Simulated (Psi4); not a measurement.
**TiF4 (SMILES [F][Ti]([F])([F])[F]) at HSE06/def2-SVP**

What is the energy change on altering one bond length of TiF4 at HSE06/def2-SVP? 

Program for the calculation: Psi4 1.11.

4 further runs of the same task are left out: 4 that didn't finish.

## (1) The system as given

TiF4 has 5 atoms, charge 0, and is taken as a singlet. SMILES: `[F][Ti]([F])([F])[F]`. The shape is that of a PBE0-D4/def2-TZVP optimisation.

Bond lengths: F1–Ti2 1.740 Å, Ti2–F3 1.740 Å, Ti2–F4 1.740 Å, Ti2–F5 1.740 Å. Angles: F1–Ti2–F3 109.5°, F1–Ti2–F4 109.5°, F1–Ti2–F5 109.5°, F3–Ti2–F4 109.5°, F3–Ti2–F5 109.5°, F4–Ti2–F5 109.5°.

## (2) Energy and gradient at HSE06/def2-SVP

calc.in reads:

```
memory 2200 mb

molecule {
  0 1
  F      0.33079656    -1.42993686     2.94137761
  Ti    -0.00001890     0.00007559     0.00003779
  F     -2.36240332     2.28097502     0.15027102
  F     -0.80816027    -2.26908864    -2.23683102
  F      2.83976704     1.41801269    -0.85485541
  units bohr
  symmetry c1
}

set basis def2-SVP
set puream true
set e_convergence 1e-09
set d_convergence 1e-08
set scf_type pk
set dft_radial_points 99
set dft_spherical_points 590

E, wfn = gradient("hse06", return_wfn=True)
```

The run is started by

```bash
psi4 -i calc.in -o calc.out -n 1
```

calc.out:

```text
Psi4 1.11 release

gradient() will perform analytic gradient computation.

   => Loading Basis Set <=

    Name: DEF2-SVP
    Role: ORBITAL
    Keyword: BASIS

         ---------------------------------------------------------
                                   SCF
                              RKS Reference
                        1 Threads,   2098 MiB Core
         ---------------------------------------------------------

  ==> Geometry <==

    Molecular point group: c1
    Full point group: C1

    Geometry (in Bohr), charge = 0, multiplicity = 1:

       Center              X                  Y                   Z               Mass
    ------------   -----------------  -----------------  -----------------  -----------------
         F            0.330803870108    -1.429960310047     2.941368784767    18.998403162730
         TI          -0.000011589892     0.000052139953     0.000028964767    47.947941980000
         F           -2.362396009892     2.280951569953     0.150262194767    18.998403162730
         F           -0.808152959892    -2.269112090047    -2.236839845233    18.998403162730
         F            2.839774350108     1.417989239953    -0.854864235233    18.998403162730

  Running in c1 symmetry.

  Rotational constants: A =      0.10997  B =      0.10996  C =      0.10996 [cm^-1]
  Rotational constants: A =   3296.91328  B =   3296.57863  C =   3296.41101 [MHz]
  Nuclear repulsion =  331.469148622665500

  Charge       = 0
  Multiplicity = 1
  Electrons    = 58
  Nalpha       = 29
  Nbeta        = 29

  ==> Algorithm <==

  SCF Algorithm Type is PK.
  DIIS enabled.
  MOM disabled.
  Fractional occupation disabled.
  Guess Type is SAD.
  Energy threshold   = 1.00e-09
  Density threshold  = 1.00e-08
  Integral threshold = 1.00e-12

  ==> Primary Basis <==

  Basis Set: DEF2-SVP
    Blend: DEF2-SVP
    Number of shells: 35
    Number of basis functions: 87
    Number of Cartesian functions: 96
    Spherical Harmonics?: true
    Max angular momentum: 3

  ==> DFT Potential <==

   => LibXC <=

    Version 7.1.2

   => Composite Functional: HSE06 <=

    HSE06 Hyb-GGA Exchange-Correlation Functional

    Deriv               =              1
    GGA                 =           TRUE
    Meta                =          FALSE

    Exchange Hybrid     =           TRUE
    MP2 Hybrid          =          FALSE

   => Exchange Functionals <=

    1.0000   short-range part of the PBE (default w=0 gives PBEh) [omega = 0.1100]
    -0.2500   short-range part of the PBE (default w=0 gives PBEh) [omega = 0.1100]

   => Exact (HF) Exchange <=

    -0.2500            HF,LR [omega = 0.1100]
    0.2500               HF

   => Correlation Functionals <=

    1.0000   Perdew, Burke & Ernzerhof

   => LibXC Density Thresholds  <==

    XC_HYB_GGA_XC_HSE06:  1.00E-15

   => Molecular Quadrature <=

    Radial Scheme          =       TREUTLER
    Pruning Scheme         =           NONE
    Nuclear Scheme         =       TREUTLER

    Blocking Scheme        =         OCTREE
    BS radius alpha        =              1
    Pruning alpha          =              1
    Radial Points          =             99
    Spherical Points       =            590
    Total Points           =         283461
    Total Blocks           =           2164
    Max Points             =            256
    Max Functions          =             84
    Weights Tolerance      =       1.00E-15

  ==> Integral Setup <==

  Using in-core PK algorithm.
   Calculation information:
      Number of atoms:                   5
      Number of AO shells:              35
      Number of primitives:             77
      Number of atomic orbitals:        96
      Number of basis functions:        87

      Integral cutoff                 1.00e-12
      Number of threads:                 1

  Performing in-core PK
  Using 21986118 doubles for integral storage.
  We computed 163575 shell quartets total.
  Whereas there are 198765 unique shell quartets.

  Computing range-separated integrals for PK
  We computed 163575 wK shell quartets total.
  Whereas there are 198765 wK unique shell quartets.

  ==> DiskJK: Disk-Based J/K Matrices <==

    J tasked:                  Yes
    K tasked:                  Yes
    wK tasked:                 Yes
    Omega:               1.100E-01
    Memory [MiB]:             1092
    Schwarz Cutoff:          1E-12

  Cached 100.0% of DFT collocation blocks in 0.470 [GiB].

  Minimum eigenvalue in the overlap matrix is 3.3963304603E-02.
  Reciprocal condition number of the overlap matrix is 1.1006535516E-02.
    Using symmetric orthogonalization.

  ==> Pre-Iterations <==

  SCF Guess: Superposition of Atomic Densities via on-the-fly atomic UHF (no occupation information).

   -------------------------
    Irrep   Nso     Nmo
   -------------------------
     A         87      87
   -------------------------
    Total      87      87
   -------------------------

  ==> Iterations <==

                        Total Energy        Delta E     RMS |[F,P]|

   @RKS iter SAD: -1246.94001050002589   -1.24694e+03   0.00000e+00
   @RKS iter   1: -1247.80098846317901   -8.60978e-01   1.14291e-02 ADIIS/DIIS
   @RKS iter   2: -1238.04448724787221    9.75650e+00   6.38067e-02 ADIIS/DIIS
   @RKS iter   3: -1248.04446442031167   -9.99998e+00   7.69873e-03 ADIIS/DIIS
   @RKS iter   4: -1248.16127046194060   -1.16806e-01   2.67198e-03 ADIIS/DIIS
   @RKS iter   5: -1248.17911784186595   -1.78474e-02   1.01900e-03 ADIIS/DIIS
   @RKS iter   6: -1248.18233741575000   -3.21957e-03   2.43271e-04 ADIIS/DIIS
   @RKS iter   7: -1248.18250070106023   -1.63285e-04   6.52118e-05 DIIS
   @RKS iter   8: -1248.18251211626261   -1.14152e-05   9.51776e-06 DIIS
   @RKS iter   9: -1248.18251238590710   -2.69644e-07   8.83697e-07 DIIS
   @RKS iter  10: -1248.18251240711811   -2.12110e-08   2.50614e-07 DIIS
   @RKS iter  11: -1248.18251238833204    1.87861e-08   1.41384e-07 DIIS
   @RKS iter  12: -1248.18251238839753   -6.54836e-11   1.50687e-08 DIIS
   @RKS iter  13: -1248.18251238839548    2.04636e-12   4.43060e-09 DIIS
  Energy and wave function converged.

  ==> Post-Iterations <==

   Electrons on quadrature grid:
      Ntotal   =   57.9999995972 ; deviation = -4.028e-07

    Orbital Energies [Eh]
    ---------------------

    Doubly Occupied:

       1A   -179.267839     2A    -24.784322     3A    -24.784286
       4A    -24.784283     5A    -24.784281     6A    -20.155373
       7A    -16.837289     8A    -16.837289     9A    -16.837288
      10A     -2.540165    11A     -1.645857    12A     -1.645854
      13A     -1.645853    14A     -1.178253    15A     -1.162426
      16A     -1.162424    17A     -1.162420    18A     -0.498862
      19A     -0.498860    20A     -0.498854    21A     -0.486458
      22A     -0.486450    23A     -0.473342    24A     -0.452535
      25A     -0.452534    26A     -0.452534    27A     -0.436589
      28A     -0.436586    29A     -0.436585

    Virtual:

      30A     -0.130709    31A     -0.130700    32A     -0.083161
      33A     -0.083144    34A     -0.083140    35A     -0.014829
      36A      0.131888    37A      0.166077    38A      0.166086
      39A      0.166107    40A      0.589911    41A      0.589919
      42A      0.589928    43A      0.600177    44A      0.600201
      45A      1.065893    46A      1.122945    47A      1.122951
      48A      1.122958    49A      1.132373    50A      1.132390
      51A      1.132399    52A      1.256820    53A      1.256847
      54A      1.256855    55A      1.343615    56A      1.343637
      57A      1.482983    58A      1.482987    59A      1.482988
      60A      1.568261    61A      1.568276    62A      1.568291
      63A      1.604852    64A      1.654840    65A      1.654862
      66A      1.654885    67A      1.779698    68A      3.028084
      69A      3.028085    70A      3.029499    71A      3.029503
      72A      3.029505    73A      3.034716    74A      3.034718
      75A      3.034720    76A      3.082637    77A      3.082642
      78A      3.082644    79A      3.251956    80A      3.252025
      81A      3.256219    82A      3.283188    83A      3.283196
      84A      3.283233    85A      3.295497    86A      3.295516
      87A      3.295548

    Final Occupation by Irrep:
              A
    DOCC [    29 ]
    NA   [    29 ]
    NB   [    29 ]

  @RKS Final Energy: -1248.18251238839548

   => Energetics <=

    Nuclear Repulsion Energy =            331.4691486226655002
    One-Electron Energy =               -2379.9737577195323865
    Two-Electron Energy =                 864.3240931585885392
    DFT Exchange-Correlation Energy =     -64.0019964501172609
    Empirical Dispersion Energy =           0.0000000000000000
    VV10 Nonlocal Energy =                  0.0000000000000000
    Total Energy =                      -1248.1825123883954802

Computation Completed

Properties will be evaluated at   0.000000,   0.000000,   0.000000 [a0]

Properties computed using the SCF density matrix

 Multipole Moments:

 ------------------------------------------------------------------------------------
     Multipole            Electronic (a.u.)      Nuclear  (a.u.)        Total (a.u.)
 ------------------------------------------------------------------------------------

 L = 1.  Multiply by 2.5417464519 to convert [e a0] to [Debye]
 Dipole X            :         -0.0000262            0.0000083           -0.0000179
 Dipole Y            :          0.0001501           -0.0000372            0.0001128
 Dipole Z            :          0.0000753           -0.0000207            0.0000546
 Magnitude           :                                                    0.0001266

 ------------------------------------------------------------------------------------

	total time  =         27 seconds =       0.45 minutes

         ------------------------------------------------------------
                                   SCF GRAD
         ------------------------------------------------------------

  ==> Geometry <==

    Molecular point group: c1
    Full point group: C1

    Geometry (in Bohr), charge = 0, multiplicity = 1:

       Center              X                  Y                   Z               Mass
    ------------   -----------------  -----------------  -----------------  -----------------
         F            0.330803870108    -1.429960310047     2.941368784767    18.998403162730
         TI          -0.000011589892     0.000052139953     0.000028964767    47.947941980000
         F           -2.362396009892     2.280951569953     0.150262194767    18.998403162730
         F           -0.808152959892    -2.269112090047    -2.236839845233    18.998403162730
         F            2.839774350108     1.417989239953    -0.854864235233    18.998403162730

  Nuclear repulsion =  331.469148622665500

  ==> Basis Set <==

  Basis Set: DEF2-SVP
    Blend: DEF2-SVP
    Number of shells: 35
    Number of basis functions: 87
    Number of Cartesian functions: 96
    Spherical Harmonics?: true
    Max angular momentum: 3

  ==> DirectJKGrad: Integral-Direct SCF Gradients <==

    Gradient:                    1
    J tasked:                  Yes
    K tasked:                  Yes
    wK tasked:                 Yes
    Omega:               1.100E-01
    Integrals threads:           1
    Schwarz Cutoff:          1E-12

  ==> DFT Potential <==

   => LibXC <=

    Version 7.1.2

   => Composite Functional: HSE06 <=

    HSE06 Hyb-GGA Exchange-Correlation Functional

    Deriv               =              1
    GGA                 =           TRUE
    Meta                =          FALSE

    Exchange Hybrid     =           TRUE
    MP2 Hybrid          =          FALSE

   => Exchange Functionals <=

    1.0000   short-range part of the PBE (default w=0 gives PBEh) [omega = 0.1100]
    -0.2500   short-range part of the PBE (default w=0 gives PBEh) [omega = 0.1100]

   => Exact (HF) Exchange <=

    -0.2500            HF,LR [omega = 0.1100]
    0.2500               HF

   => Correlation Functionals <=

    1.0000   Perdew, Burke & Ernzerhof

   => LibXC Density Thresholds  <==

    XC_HYB_GGA_XC_HSE06:  1.00E-15

   => Molecular Quadrature <=

    Radial Scheme          =       TREUTLER
    Pruning Scheme         =           NONE
    Nuclear Scheme         =       TREUTLER

    Blocking Scheme        =         OCTREE
    BS radius alpha        =              1
    Pruning alpha          =              1
    Radial Points          =             99
    Spherical Points       =            590
    Total Points           =         283461
    Total Blocks           =           2164
    Max Points             =            256
    Max Functions          =             84
    Weights Tolerance      =       1.00E-15

  -Total Gradient:
     Atom            X                  Y                   Z
    ------   -----------------  -----------------  -----------------
       1        0.000977644154    -0.003980243822     0.008292820802
       2        0.000002766043     0.000007716841     0.000002058400
       3       -0.006581605947     0.006285888106     0.000382062603
       4       -0.002213044859    -0.006267137773    -0.006138616923
       5        0.007910870618     0.004010343301    -0.002309523555

	total time  =         11 seconds =       0.18 minutes

    Psi4 run time: 0:00:37.65
```

It took 39 s on 1 thread of AMD EPYC 7B13 (Zen 3), shared host; peak memory 0.88 GiB.

(Part 1 of 2 ends here.)
